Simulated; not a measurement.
# AlZn: the cost of one run

Computed with an electronic-structure code (DFT PBEsol, scalar-relativistic, plane waves, PAW, unless a step's input says otherwise).

## (1) The structure to begin with

The structure is hexagonal, space group P-6m2 (No. 187). Conventional cell: a = 2.867 Å, b = 2.867 Å, c = 4.678 Å, α = 90.00°, β = 90.00°, γ = 120.00°. Ti (site symmetry -6m2) has 6 Al at 2.87 Å and 6 Ti at 2.87 Å as nearest neighbours. Al (site symmetry -6m2) has 6 Ti at 2.87 Å and 6 Al at 2.87 Å as nearest neighbours.

Coordinates:

```cif
data_structure
_symmetry_space_group_name_H-M 'P-6m2'
_symmetry_Int_Tables_number 187
_cell_length_a 2.8673
_cell_length_b 2.8673
_cell_length_c 4.6781
_cell_angle_alpha 90.000
_cell_angle_beta 90.000
_cell_angle_gamma 120.000
_cell_volume 33.31
loop_
_atom_site_label
_atom_site_type_symbol
_atom_site_symmetry_multiplicity
_atom_site_Wyckoff_symbol
_atom_site_fract_x
_atom_site_fract_y
_atom_site_fract_z
_atom_site_occupancy
Ti1 Ti 1 a 0.00000 0.00000 0.00000 1
Al1 Al 1 d 0.33333 0.66667 0.50000 1
```

The structure comes from the Materials Project (structure only).

## (2) One element swapped, cell strained: Ti → Zn, first probe

The change: Zn takes all sites of Ti, and lengths are scaled by 0.919 as a first guess of the size; strain xx, yy, zz, yz, xz, xy = +1.3, +1.3, -4.7, +0.0, +0.0, +0.0 %.

input.yaml reads:

```yaml
crystal:
  lattice:
    - [2.6688397068, 0.0, 0.0]
    - [-1.3344198534, 2.3112829847, 0.0]
    - [0.0, 0.0, 4.0964360973]
  atoms:
    - { symbol: Zn, position: [0.0, 0.0, 0.0] }
    - { symbol: Al, position: [0.33333333, 0.66666667, 0.5] }
basis:
  ecutwfc: 420
kpoints:
  mp_grid: { grid: [9, 9, 4] }
hamiltonian:
  xc: pbesol
scf:
  occupations: { method: gaussian, width: 0.1 }
output:
  forces: true
  stress: true
  eigenvalues: true
```

Run with:

```console
> dft run input.yaml --threads 1 --pin off --max-ram 1331MiB --backend cpu --events-out ev --progress --plain --runs-dir out
```

What time and memory should one allow on 1 thread of an x86-64 CPU, shared host?

About 2.8 s, with a peak of 0.31 GiB.
